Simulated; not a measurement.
# InH3: one candidate structure, part 2 of 3

Aim: relax InH3 from this start, K3N type (P6_3/mcm, No. 193), and see where it ends.

DFT PBE, scalar-relativistic, plane waves, PAW.

### Step 4. Full relaxation

File input.yaml:

```yaml
crystal:
  lattice:
    - [5.2010405012, 0.0, 0.0]
    - [-2.6005202506, 4.5042332002, 0.0]
    - [0.0, 0.0, 5.5569468599]
  atoms:
    - { symbol: In, position: [0.0, 0.0, 0.0] }
    - { symbol: In, position: [0.0, 0.0, 0.5] }
    - { symbol: H, position: [0.282197991, 0.0, 0.25] }
    - { symbol: H, position: [0.282197991, 0.282197991, 0.75] }
    - { symbol: H, position: [0.0, 0.282197991, 0.25] }
    - { symbol: H, position: [0.717802009, 0.0, 0.75] }
    - { symbol: H, position: [0.717802009, 0.717802009, 0.25] }
    - { symbol: H, position: [0.0, 0.717802009, 0.75] }
basis:
  ecutwfc: 420
kpoints:
  mp_grid: { grid: [12, 12, 8] }
hamiltonian:
  xc: pbe
scf:
  occupations: { method: gaussian, width: 0.1 }
output:
  forces: true
  stress: true
  eigenvalues: true
relax:
  adjacent_minimum: "off"
  f_tol: 0.01
  max_steps: 80
  cell: { stress_tol: 0.05 }
```

On the command line:

```bash
> dft run input.yaml --threads 1 --pin off --max-ram 2560MiB --backend cpu --events-out ev --progress --plain --runs-dir out
```

Output:

```text
Warning: RAYON_NUM_THREADS=1 ignored (pool sized by the plan → 1); use --threads N
Engine: dft, aarch64-unknown-linux-gnu
Pseudopotentials: kind: paw
Pseudopotential: In, paw, valence charge 13, recommended cutoff 420 eV (normal), In.paw
Pseudopotential: H, paw, valence charge 1, recommended cutoff 420 eV (normal), H.paw
Functional definition: PBE
  parameter kappa = 0.804
  parameter beta = 0.06672455060314922
  exchange = pbe_x(kappa = kappa, mu = beta*pi^2/3)
  correlation = pbe_c(beta = beta)
Crystal: 8 atoms, lattice volume = 130.181 Å³
Basis set: ecut = 420 eV, 2545 PW (Γ), exchange–correlation on 72×72×80 points (8 copies of the dense FFT grid, shifted against one another)
Bands: 24, of which v1, the nominal top of the filled ones, is band 16 counted from 1 (15 counted from 0)
Symmetry: 24 space group operations
Space group: P63/mcm (ITA 193), of the structure as read, at distance tolerance 5.1e-5 Å
k-points: 95 of 1152
Non-local potential: In, projectors of the file, l = 0: 2, l = 1: 2, l = 2: 2, l = 3: 2
Non-local potential: H, projectors of the file, l = 0: 2, l = 1: 1
PAW form: soft (Blöchl's): semilocal exchange-correlation on the pseudo side does not see the compensation charge
PAW one-centre angular grid: In, 590 points (default); XC on 64 Gauss nodes
PAW one-centre angular grid: H, 110 points (default); XC on 64 Gauss nodes
Initial density: superposition of atomic densities (neutral atoms: chi_scale 0, normalization atom), corrected by the library's trained network
Initial wavefunctions: pseudopotential atomic-orbital guess
Functional: x = pbe(κ = 0.804, μ = 0.2195149727645171), c = pbe(β = 0.06672455060314922)
SCF iter   1: F=—  HF=-11285.586235 eV  |F-HF|=—  |Δ(HF+E_count)|=         —  Δρ=2.46e-3  dr2=1.35e-2  ethr=1.77e-3  ⟨swp⟩=6.1  Hψ=11205  notcnv=0  defer=16
preconditioner: auto → LDOS  [metal: Δε(μ)=0.009 eV  Ē_g=15.449 eV  σ=0.100 eV  W_gap=0.05  n_scr=20 (ndim 8)  ℏωp=18.4 eV  f_vac=0.144  D(μ)=4.32/eV (n_scr^D=28)  β→1.0]
SCF iter   2: F=—  HF=-11285.584574 eV  |F-HF|=—  |Δ(HF+E_count)|=   1.66e-3  Δρ=1.00e-3  dr2=1.11e-3  ethr=4.21e-5  ⟨swp⟩=2.0  Hψ=4864  notcnv=0  defer=61
SCF iter   3: F=—  HF=-11285.584594 eV  |F-HF|=—  |Δ(HF+E_count)|=   1.98e-5  Δρ=4.51e-4  dr2=1.98e-4  ethr=3.47e-6  ⟨swp⟩=2.0  Hψ=3488  notcnv=0  defer=61
SCF iter   4: F=—  HF=-11285.584576 eV  |F-HF|=—  |Δ(HF+E_count)|=   1.86e-5  Δρ=1.27e-4  dr2=3.19e-5  ethr=6.17e-7  ⟨swp⟩=2.0  Hψ=3249  notcnv=0  defer=61
SCF iter   5: F=—  HF=-11285.584570 eV  |F-HF|=—  |Δ(HF+E_count)|=   5.66e-6  Δρ=4.72e-5  dr2=2.85e-6  ethr=9.96e-8  ⟨swp⟩=2.0  Hψ=2604  notcnv=0  defer=61
SCF iter   6: F=—  HF=-11285.584569 eV  |F-HF|=—  |Δ(HF+E_count)|=   4.22e-7  Δρ=9.44e-6  dr2=1.13e-7  ethr=8.89e-9  ⟨swp⟩=2.1  Hψ=2608  notcnv=0  defer=61
SCF iter   7: F=-11285.584569 eV  HF=-11285.584569 eV  |F-HF|=3.15e-10  |Δ(HF+E_count)|=   2.50e-8  Δρ=8.79e-7  dr2=6.26e-10  ethr=3.13e-10  ⟨swp⟩=9.0  Hψ=10279  notcnv=0
SCF 1 converged in 7 iterations: F = -11285.584569 eV  dr2 = 6.26e-10
relax step   1: F+E_penalty+E_count = -11285.58456945 eV  Δ(F+E_penalty+E_count) = +0.000e0 eV  max|allowed force component| = 5.127e-2 eV/Å  Δτ_max = 0.0000 Å  P = -0.010 GPa  Ω = 130.181 Å³  (7 SCF iters, dr2 threshold 1.00e-7 eV, accepted)
Crystal: 8 atoms, lattice volume = 127.085 Å³
Basis set: ecut = 420 eV, 2533 PW (Γ), exchange–correlation on 72×72×80 points (8 copies of the dense FFT grid, shifted against one another)
Initial density: handed on by an earlier stage of this run
Initial wavefunctions: those handed on with the density
iter 1 solved again at ethr=6.46e-5 eV; its pass at ethr=3.10e-3 eV (dr2=2.07e-2 eV) is discarded
SCF iter   1: F=—  HF=-11285.595319 eV  |F-HF|=—  |Δ(HF+E_count)|=         —  Δρ=3.85e-3  dr2=2.08e-2  ethr=6.46e-5  ⟨swp⟩=1.6  Hψ=13519  notcnv=0
preconditioner: auto → LDOS  [metal: Δε(μ)=0.019 eV  Ē_g=15.440 eV  σ=0.100 eV  W_gap=0.11  n_scr=20 (ndim 8)  ℏωp=18.6 eV  f_vac=0.106  D(μ)=3.54/eV (n_scr^D=20)  β→1.0]
SCF iter   2: F=—  HF=-11285.591004 eV  |F-HF|=—  |Δ(HF+E_count)|=   4.31e-3  Δρ=1.57e-3  dr2=3.11e-3  ethr=6.46e-5  ⟨swp⟩=2.6  Hψ=3866  notcnv=0
SCF iter   3: F=—  HF=-11285.590561 eV  |F-HF|=—  |Δ(HF+E_count)|=   4.43e-4  Δρ=8.16e-4  dr2=4.93e-4  ethr=9.71e-6  ⟨swp⟩=2.1  Hψ=3544  notcnv=0
SCF iter   4: F=—  HF=-11285.590436 eV  |F-HF|=—  |Δ(HF+E_count)|=   1.26e-4  Δρ=1.72e-4  dr2=2.67e-5  ethr=1.54e-6  ⟨swp⟩=2.2  Hψ=3726  notcnv=0
SCF iter   5: F=—  HF=-11285.590439 eV  |F-HF|=—  |Δ(HF+E_count)|=   3.64e-6  Δρ=2.34e-5  dr2=5.17e-7  ethr=8.34e-8  ⟨swp⟩=2.5  Hψ=3807  notcnv=0
SCF iter   6: F=-11285.590440 eV  HF=-11285.590440 eV  |F-HF|=4.69e-10  |Δ(HF+E_count)|=   2.28e-7  Δρ=3.36e-6  dr2=1.94e-8  ethr=5.13e-10  ⟨swp⟩=6.9  Hψ=9838  notcnv=0
SCF 2 converged in 6 iterations: F = -11285.590440 eV  dr2 = 1.94e-8
relax step   2: F+E_penalty+E_count = -11285.59043960 eV  Δ(F+E_penalty+E_count) = -5.870e-3 eV  max|allowed force component| = 7.944e-2 eV/Å  Δτ_max = 0.0429 Å  P = -0.667 GPa  Ω = 127.085 Å³  energy of the carried Pulay correction = +2.324e-3 eV  (6 SCF iters, dr2 threshold 1.64e-7 eV, accepted)
Crystal: 8 atoms, lattice volume = 125.112 Å³
Basis set: ecut = 420 eV, 2473 PW (Γ), exchange–correlation on 72×72×80 points (8 copies of the dense FFT grid, shifted against one another)
iter 1 solved again at ethr=2.16e-6 eV; its pass at ethr=3.10e-3 eV (dr2=6.91e-4 eV) is discarded
SCF iter   1: F=—  HF=-11285.599083 eV  |F-HF|=—  |Δ(HF+E_count)|=         —  Δρ=7.86e-4  dr2=7.19e-4  ethr=2.16e-6  ⟨swp⟩=2.2  Hψ=13559  notcnv=0
preconditioner: auto → LDOS  [metal: Δε(μ)=0.004 eV  Ē_g=15.511 eV  σ=0.100 eV  W_gap=0.02  n_scr=20 (ndim 8)  ℏωp=18.8 eV  f_vac=0.097  D(μ)=3.67/eV (n_scr^D=22)  β→1.0]
SCF iter   2: F=—  HF=-11285.599022 eV  |F-HF|=—  |Δ(HF+E_count)|=   6.11e-5  Δρ=3.89e-4  dr2=1.77e-4  ethr=2.16e-6  ⟨swp⟩=2.1  Hψ=3812  notcnv=0
SCF iter   3: F=—  HF=-11285.599002 eV  |F-HF|=—  |Δ(HF+E_count)|=   1.98e-5  Δρ=2.09e-4  dr2=3.27e-5  ethr=5.53e-7  ⟨swp⟩=2.2  Hψ=3712  notcnv=0
SCF iter   4: F=-11285.598992 eV  HF=-11285.598991 eV  |F-HF|=9.56e-7  |Δ(HF+E_count)|=   1.17e-5  Δρ=2.72e-5  dr2=4.33e-7  ethr=2.50e-9  ⟨swp⟩=5.3  Hψ=12349  notcnv=0
SCF 3 converged in 4 iterations: F = -11285.598992 eV  dr2 = 4.33e-7
relax step   3: F+E_penalty+E_count = -11285.59899155 eV  Δ(F+E_penalty+E_count) = -8.552e-3 eV  max|allowed force component| = 3.264e-2 eV/Å  Δτ_max = 0.0027 Å  P = -0.385 GPa  Ω = 125.112 Å³  energy of the carried Pulay correction = +3.835e-3 eV  (4 SCF iters, dr2 threshold 8.00e-7 eV, accepted)
[... from here on, the SCF cycles and remarks between the steps are left out ...]
relax step   4: F+E_penalty+E_count = -11285.62482158 eV  Δ(F+E_penalty+E_count) = -2.583e-2 eV  max|allowed force component| = 8.074e-2 eV/Å  Δτ_max = 0.0531 Å  P = +0.516 GPa  Ω = 113.271 Å³  energy of the carried Pulay correction = +1.342e-2 eV  (6 SCF iters, dr2 threshold 6.22e-7 eV, accepted)
relax step   5: F+E_penalty+E_count = -11285.62967610 eV  Δ(F+E_penalty+E_count) = -4.855e-3 eV  max|allowed force component| = 5.216e-2 eV/Å  Δτ_max = 0.0174 Å  P = +0.356 GPa  Ω = 111.485 Å³  energy of the carried Pulay correction = +1.494e-2 eV  (5 SCF iters, dr2 threshold 8.00e-7 eV, accepted)
relax step   6: F+E_penalty+E_count = -11285.63200138 eV  Δ(F+E_penalty+E_count) = -2.325e-3 eV  max|allowed force component| = 7.246e-3 eV/Å  Δτ_max = 0.0157 Å  P = -0.067 GPa  Ω = 110.875 Å³  energy of the carried Pulay correction = +1.547e-2 eV  (5 SCF iters, dr2 threshold 7.37e-7 eV, accepted)
relax step   7: F+E_penalty+E_count = -11285.63245714 eV  Δ(F+E_penalty+E_count) = -4.558e-4 eV  max|allowed force component| = 2.626e-3 eV/Å  Δτ_max = 0.0020 Å  P = -0.026 GPa  Ω = 110.453 Å³  energy of the carried Pulay correction = +1.584e-2 eV  (5 SCF iters, dr2 threshold 1.48e-8 eV, accepted)
relax step   8: F+E_penalty+E_count = -11285.62270670 eV  Δ(F+E_penalty+E_count) = +9.750e-3 eV  max|allowed force component| = 2.465e-3 eV/Å  Δτ_max = 0.0000 Å  P = -0.094 GPa  Ω = 110.453 Å³  stress off target by 1.21e-1 GPa  SCF on the basis re-selected at this cell (its energy is not comparable with the rows above)  (6 SCF iters)
relax step   9: F+E_penalty+E_count = -11285.62558038 eV  Δ(F+E_penalty+E_count) = -2.874e-3 eV  max|allowed force component| = 4.180e-4 eV/Å  Δτ_max = 0.0179 Å  P = +0.028 GPa  Ω = 107.875 Å³  energy of the carried Pulay correction = +2.114e-3 eV  (6 SCF iters, dr2 threshold 3.68e-8 eV, accepted)
relax step  10: F+E_penalty+E_count = -11285.62537180 eV  Δ(F+E_penalty+E_count) = +2.086e-4 eV  max|allowed force component| = 3.987e-4 eV/Å  Δτ_max = 0.0021 Å  P = +0.000 GPa  Ω = 108.156 Å³  energy of the carried Pulay correction = +1.881e-3 eV  (5 SCF iters, dr2 threshold 7.14e-9 eV, accepted)
iter 1 solved again at ethr=1.52e-7 eV; its pass at ethr=3.10e-3 eV (dr2=4.85e-5 eV) is discarded
SCF iter   1: F=—  HF=-11285.623531 eV  |F-HF|=—  |Δ(HF+E_count)|=         —  Δρ=6.10e-5  dr2=5.23e-7  ethr=1.52e-7  ⟨swp⟩=3.0  Hψ=16321  notcnv=0
preconditioner: auto → LDOS  [metal: Δε(μ)=0.014 eV  Ē_g=15.650 eV  σ=0.100 eV  W_gap=0.08  n_scr=20 (ndim 8)  ℏωp=20.2 eV  f_vac=0.028  D(μ)=2.98/eV (n_scr^D=20)  β→1.0]
SCF iter   2: F=—  HF=-11285.623533 eV  |F-HF|=—  |Δ(HF+E_count)|=   2.90e-6  Δρ=1.08e-5  dr2=7.80e-8  ethr=1.63e-9  ⟨swp⟩=2.0  Hψ=3810  notcnv=0
SCF iter   3: F=—  HF=-11285.623533 eV  |F-HF|=—  |Δ(HF+E_count)|=   2.52e-8  Δρ=4.34e-6  dr2=1.32e-8  ethr=2.44e-10  ⟨swp⟩=2.2  Hψ=3594  notcnv=0
SCF iter   4: F=—  HF=-11285.623533 eV  |F-HF|=—  |Δ(HF+E_count)|=   2.70e-9  Δρ=1.40e-6  dr2=1.39e-9  ethr=4.13e-11  ⟨swp⟩=2.0  Hψ=3600  notcnv=0
SCF iter   5: F=-11285.623533 eV  HF=-11285.623533 eV  |F-HF|=2.73e-11  |Δ(HF+E_count)|=  2.55e-10  Δρ=2.44e-7  dr2=4.67e-11  ethr=1.00e-12  ⟨swp⟩=4.3  Hψ=9476  notcnv=0
SCF 11 converged in 5 iterations: F = -11285.623533 eV  dr2 = 4.67e-11
relax step  11: F+E_penalty+E_count = -11285.62353346 eV  Δ(F+E_penalty+E_count) = +1.838e-3 eV  max|allowed force component| = 5.023e-4 eV/Å  Δτ_max = 0.0000 Å  P = -0.004 GPa  Ω = 108.156 Å³  stress off target by 6.60e-3 GPa  SCF on the basis re-selected at this cell (its energy is not comparable with the rows above)  (5 SCF iters)
basis re-selected at this cell: Δ(F+E_penalty+E_count) = +1.838e-3 eV, ΔP = -0.005 GPa vs the last step (what re-selecting the basis moved, of the pressure what is left beyond the Pulay correction that the steps carried, after the strain that the cell walked since its last selection, with what the two solves' SCF thresholds leave and, on support functions, any second-order correction that the steps lacked; it is no measure of the basis error at this ecutwfc). This SCF's stress stands 6.60e-3 GPa from its target on what of the cell is left free (relax.cell.stress_tol is 5.00e-2 GPa) and its largest allowed force component is 5.02e-4 eV/Å (relax.f_tol is 1.00e-2 eV/Å): within both
SCF converged after 5 iterations
Free energy (F): -11285.623533 eV
Harris-Foulkes:  -11285.623533 eV  (|F-HF|=2.73e-11)
Internal energy: -11285.608623 eV  (E = F + TS)
E sigma→0 (E₀):  -11285.616078 eV
Entropy (-TS):   -0.014910 eV (-1.864 meV/atom)
Fermi energy:    2.612045 eV
--- Per-component energies (eV) ---
  E_band       = -234.122488
  E_kinetic    = 562.334412
  E_local      = -3259.952106  (includes V_loc(G=0)·N_el)
  E_nonlocal   = 744.683163
  E_hartree    = 1298.641065
  E_xc         = -479.290410
  E_vxc        = -261.725795  (∫ρ·V_xc dr)
  E_paw        = -8316.944742  (= ΣΔE_a)
  E_vpaw       = -616.737752  (= ΣTr[D̂ρ^β])
  E_aug_tail   = -0.006278  (compensation charges beyond the density's cutoff)
  E_ewald      = -1835.073727
  E_smearing   = -0.014910  (= −TS)
  E_closure    = -0.000000  (closes the sum)
  Σ components = -11285.623533   (vs F -11285.623533, Δ=0.00e0)
--- Forces (eV/Å), atoms counted from 1 ---
  atom   1  In     0.00000000    -0.00000000     0.00000000
  atom   2  In     0.00000000     0.00000000    -0.00000000
  atom   3  H     -0.00050232     0.00000000     0.00000000
  atom   4  H     -0.00025116    -0.00043502    -0.00000000
  atom   5  H      0.00025116    -0.00043502    -0.00000000
  atom   6  H      0.00050232     0.00000000     0.00000000
  atom   7  H      0.00025116     0.00043502     0.00000000
  atom   8  H     -0.00025116     0.00043502     0.00000000
  max |Σ_I F_I| component: 5.96e-19 eV/Å
--- Stress (GPa, compression-positive) ---
       -0.006603      -0.000000      -0.000000
        0.000000      -0.006603       0.000000
       -0.000000       0.000000       0.000079
  P = ⅓ Tr σ = -0.0044 GPa (-0.044 kbar)
--- Band table (eV; the first three rows and the last of 95) ---
  k-point 0: bands = ["-12.0018", "-11.6370", "-11.6370", "-11.2029", "-11.2029", "-11.1200", "-11.1200", "-10.9821", "-10.9821", "-10.7480", "-5.7474", "-2.3569", "0.5528", "0.5528", "1.4587", "3.0682", "3.0682", "6.5143", "8.8769", "8.8769", "9.0943", "9.7442", "9.7442", "10.6268"]
  k-point 1: bands = ["-11.9551", "-11.6148", "-11.6148", "-11.1991", "-11.1991", "-11.1257", "-11.1257", "-11.0069", "-11.0069", "-10.7962", "-5.6820", "-2.6875", "0.6358", "0.6358", "1.9489", "2.9565", "2.9565", "6.5566", "8.6994", "8.6994", "8.9066", "9.5991", "9.5991", "10.7020"]
  k-point 2: bands = ["-11.8215", "-11.5506", "-11.5506", "-11.1884", "-11.1884", "-11.1479", "-11.1479", "-11.0702", "-11.0702", "-10.9335", "-5.4845", "-3.3709", "0.8770", "0.8770", "2.6463", "2.6463", "3.1034", "6.6699", "8.4794", "8.4794", "8.4855", "9.2606", "9.2606", "10.2998"]
  k-point 94: bands = ["-11.3765", "-11.3765", "-11.3424", "-11.3424", "-11.3424", "-11.3424", "-11.1450", "-11.1450", "-11.1450", "-11.1450", "-3.8591", "-3.8591", "0.2283", "0.2283", "0.2283", "0.2283", "6.8058", "6.8058", "8.9359", "8.9359", "8.9359", "8.9359", "10.6257", "10.6257"]
--- Relaxed structure (9 steps of the walk, 9 accepted, 2 SCFs on fresh bases) ---
  F+E_penalty+E_count = -11285.62353346 eV   max|allowed force component| = 5.023e-4 eV/Å   (the final SCF, on the basis selected at the relaxed cell)
  cell:  # Å, volume = 108.1562 Å³
    - [4.7324261749066405, -2.635241021554495e-33, -3.6234564046374304e-34]
    - [-2.3662130874533203, 4.0984012890035695, 1.0369924463922647e-33]
    - [-3.1675164048217015e-34, 1.055838801607234e-33, 5.576390232579447]
  atoms:
    - { symbol: In, position: [-4.942987196911838e-19, -5.7168002748009525e-19, 7.906367562789725e-35] }
    - { symbol: In, position: [-4.942987196911837e-19, -5.716800274800953e-19, 0.49999999999999994] }
    - { symbol: H, position: [0.31096753215826844, -5.716800274800957e-19, 0.24999999999999997] }
    - { symbol: H, position: [0.31096753215826844, 0.3109675321582684, 0.7499999999999998] }
    - { symbol: H, position: [-5.551115123125783e-17, 0.31096753215826833, 0.24999999999999997] }
    - { symbol: H, position: [0.6890324678417316, -5.716800274800951e-19, 0.7499999999999998] }
    - { symbol: H, position: [0.6890324678417314, 0.6890324678417314, 0.24999999999999997] }
    - { symbol: H, position: [-5.551115123125783e-17, 0.6890324678417314, 0.7499999999999998] }
```

Wall time 4.9 min (1 thread of Arm Neoverse N1, shared host); peak memory 0.53 GiB.

Relaxation path:

```
step  energy from step 1 (eV/cell)  largest force component (eV/Å)  pressure (GPa)  volume (Å³)
   1                        0.0000                          0.0513           -0.01       130.18
   2                       -0.0059                          0.0794           -0.67       127.09
   3                       -0.0144                          0.0326           -0.38       125.11
   4                       -0.0403                          0.0807            0.52       113.27
   5                       -0.0451                          0.0522            0.36       111.49
   6                       -0.0474                          0.0072           -0.07       110.87
   7                       -0.0479                          0.0026           -0.03       110.45
   8                       -0.0381                          0.0025           -0.09       110.45
   9                       -0.0410                          0.0004            0.03       107.88
  10                       -0.0408                          0.0004            0.00       108.16
  11                       -0.0390                          0.0005            0.00       108.16
```

Step 1 is the start. Steps 8, 11 each repeat the geometry before them on a plane-wave basis chosen anew, so the energy can jump there without any move.

|  | before | after | change |
| --- | --- | --- | --- |
| a (Å) | 5.201 | 4.732 | -9.0 % |
| b (Å) | 5.201 | 4.732 | -9.0 % |
| c (Å) | 5.557 | 5.576 | +0.3 % |
| volume (Å³/atom) | 16.27 | 13.52 | -16.9 % |
| shortest distance (Å) | 2.021 | 2.027 | +0.3 % |
| space group (0.01 Å) | P6_3/mcm | P6_3/mcm | same |

Forces and stress were held to the start's 24 operations: a distortion of lower symmetry was not tested.

[end of part 2 of 3]
